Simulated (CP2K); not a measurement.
# CH5AlOSe (SMILES [OH][AlH][CH2][SeH]) at GFN2-xTB

Aim: the energy difference between two shapes of CH5AlOSe at GFN2-xTB, from 2 runs. 

Program for the calculation: CP2K 2026.2.

6 further runs of the same task are left out: 2 that didn't finish, 4 set aside as unsound or not needed.

### Step 1. The structure to begin with

CH5AlOSe has 9 atoms, charge 0, and is taken as a singlet. SMILES: `[OH][AlH][CH2][SeH]`. The shape comes from GFN2-xTB, which is rough for such elements, and wasn't checked as a minimum. This is one conformer, not always the lowest.

Bond lengths: O1–Al2 1.635 Å, Al2–C3 2.013 Å, C3–Se4 1.971 Å, O1–H5 0.948 Å, Al2–H6 1.529 Å, C3–H7 1.097 Å, C3–H8 1.097 Å, Se4–H9 1.458 Å. Some angles: O1–Al2–C3 122.7°, Al2–C3–Se4 107.8°, O1–Al2–H6 118.9°, C3–Al2–H6 118.4°, Al2–O1–H5 178.2°, Al2–C3–H7 114.4°, Al2–C3–H8 114.4°, Se4–C3–H7 106.9°, Se4–C3–H8 106.7°, C3–Se4–H9 96.3°.

### Step 2. The energy at GFN2-xTB

The input, run.inp:

```
&GLOBAL
 PROJECT run
 RUN_TYPE ENERGY
 PRINT_LEVEL MEDIUM
&END GLOBAL

&FORCE_EVAL
 METHOD QS
 &DFT
  ! Quickstep
  &QS
   METHOD XTB
   EPS_DEFAULT 1.0E-10
   &XTB
    GFN_TYPE TBLITE
    &TBLITE
     METHOD GFN2
    &END TBLITE
    CHECK_ATOMIC_CHARGES F
   &END XTB
  &END QS
  &POISSON
   PERIODIC NONE
   POISSON_SOLVER ANALYTIC
  &END POISSON
  ! self-consistent field
  &SCF
   SCF_GUESS ATOMIC
   EPS_SCF 1.0E-06
   MAX_SCF 150
   ADDED_MOS 4
   &DIAGONALIZATION
    ALGORITHM STANDARD
   &END DIAGONALIZATION
   &MIXING
    METHOD DIRECT_P_MIXING
    ALPHA 0.4
   &END MIXING
   &SMEAR ON
    METHOD FERMI_DIRAC
    ELECTRONIC_TEMPERATURE [K] 300
   &END SMEAR
  &END SCF
  &PRINT
   &MOMENTS
    PERIODIC F
    REFERENCE COM
    MAX_MOMENT 1
   &END MOMENTS
   &MO ON
    ENERGIES T
    OCCUPATION_NUMBERS T
    NDIGITS 6
    &EACH
     QS_SCF 0
    &END EACH
    ADD_LAST NUMERIC
   &END MO
   &HIRSHFELD OFF
   &END HIRSHFELD
  &END PRINT
 &END DFT
 &SUBSYS
  ! vacuum box
  &CELL
   ABC 19 19.4 21.1
   PERIODIC NONE
  &END CELL
  &COORD
   O      8.594665    11.068795     8.885485
   Al     8.764925    10.519745    10.416615
   C      9.912205     8.932105    10.882115
   Se     9.786715     8.649355    12.828775
   H      8.475075    11.405885     8.008085
   H      8.023005    11.236725    11.545135
   H      9.603835     7.994115    10.403825
   H     10.976995     9.058975    10.649665
   H      8.870345     9.752935    13.091915
  &END COORD
 &END SUBSYS
&END FORCE_EVAL
```

Launch:

```
OMP_NUM_THREADS=1 cp2k.psmp -i run.inp -o run.out
```

The program printed:

```text
CP2K| version string:                                       CP2K version 2026.2
[...]
 GLOBAL| Method name                                                        CP2K
[...]
 GLOBAL| Run type                                                         ENERGY
[...]
                             - Atoms:                                          9
[...]
                             - Spherical basis functions:                     31
[...]
 Number of electrons:                                                         24
[...]
  *** SCF run converged in    17 steps ***
[...]
  Fermi energy:                                                -0.26625136773097
[...]
 TB_DIPOLE| Moment [Debye]         -0.67985935       1.42744435      -2.56135475
 TB_DIPOLE| Derivative [a.u.]       0.00000000       0.00000000       0.00000000
[...]
 ENERGY| Total FORCE_EVAL ( QS ) energy [hartree]            -13.048570373616215
[...]
```

Run time: 0.44 s. Hardware: 1 thread of Arm Neoverse N1, shared host; peak memory 0.14 GiB.

### Step 3. The distorted shape, same level

The input, gas.inp:

```
&GLOBAL
  PROJECT_NAME gas
  RUN_TYPE ENERGY
  PRINT_LEVEL MEDIUM
&END GLOBAL

&FORCE_EVAL
  METHOD Quickstep
  &DFT
    &QS
      METHOD XTB
      EPS_DEFAULT 1.0E-10
      &XTB
        GFN_TYPE TBLITE
        &TBLITE
          METHOD GFN2
        &END TBLITE
        CHECK_ATOMIC_CHARGES F
      &END XTB
    &END QS
    &POISSON
      PERIODIC NONE
      POISSON_SOLVER ANALYTIC
    &END POISSON
    &SCF
      SCF_GUESS ATOMIC
      EPS_SCF 1.0E-06
      MAX_SCF 150
      ADDED_MOS 4
      &DIAGONALIZATION
        ALGORITHM STANDARD
      &END DIAGONALIZATION
      &MIXING
        METHOD DIRECT_P_MIXING
        ALPHA 0.4
      &END MIXING
      &SMEAR ON
        METHOD FERMI_DIRAC
        ELECTRONIC_TEMPERATURE [K] 300
      &END SMEAR
    &END SCF
    &PRINT
      &MOMENTS
        PERIODIC F
        REFERENCE COM
        MAX_MOMENT 1
      &END MOMENTS
      &MO ON
        ENERGIES T
        OCCUPATION_NUMBERS T
        NDIGITS 6
        &EACH
          QS_SCF 0
        &END EACH
        ADD_LAST NUMERIC
      &END MO
      &HIRSHFELD OFF
      &END HIRSHFELD
    &END PRINT
  &END DFT
  ! structure
  &SUBSYS
    ! vacuum box
    &CELL
      ABC 19 19.5 21
      PERIODIC NONE
    &END CELL
    &COORD
      O      8.544848    11.119490     8.925684
      Al     8.755565    10.402432    10.257976
      C      9.897939     8.961308    10.964226
      Se     9.879901     8.538193    12.795936
      H      8.473249    11.487368     7.988618
      H      8.019892    11.163448    11.692572
      H      9.646850     8.012631    10.545566
      H     10.980108     8.985782    10.594246
      H      8.996637     9.837522    13.011382
    &END COORD
  &END SUBSYS
&END FORCE_EVAL
```

Launch:

```
OMP_NUM_THREADS=1 cp2k.psmp gas.inp > gas.out
```

The program printed:

```text
CP2K| version string:                                       CP2K version 2026.2
[...]
 GLOBAL| Method name                                                        CP2K
[...]
 GLOBAL| Run type                                                         ENERGY
[...]
                             - Atoms:                                          9
[...]
                             - Spherical basis functions:                     31
[...]
 Number of electrons:                                                         24
[...]
  *** SCF run converged in    16 steps ***
[...]
  Fermi energy:                                                -0.27835141196499
[...]
 TB_DIPOLE| Moment [Debye]         -0.60077885       1.47433132      -3.77262430
 TB_DIPOLE| Derivative [a.u.]       0.00000000       0.00000000       0.00000000
[...]
 ENERGY| Total FORCE_EVAL ( QS ) energy [hartree]            -13.010851523182358
[...]
```

It took 0.44 s on 1 thread of Arm Neoverse N1, shared host; peak memory 0.14 GiB.

### Step 4. Summary of results

Level: GFN2-xTB.

| quantity | value |
| --- | --- |
| first shape: total energy | -13.04857 Eh |
| first shape: dipole moment (from atomic charges alone) | 3.01 D |
| first shape: HOMO energy | -9.83 eV |
| first shape: LUMO energy | -6.35 eV |
| first shape: HOMO–LUMO gap | 3.48 eV |
| distorted shape: total energy | -13.01085 Eh |
| distorted shape: dipole moment (from atomic charges alone) | 4.09 D |
| distorted shape: HOMO energy | -9.61 eV |
| distorted shape: LUMO energy | -6.68 eV |
| distorted shape: HOMO–LUMO gap | 2.93 eV |
| energy change with the atoms displaced | 1.026 eV |

**Reading.** With the atoms displaced the energy rises by 1.03 eV (99 kJ/mol). The dipole (first shape) comes from point charges on the atoms alone, without atomic dipoles, so it is partial. The dipole (distorted shape) comes from point charges on the atoms alone, without atomic dipoles, so it is partial.
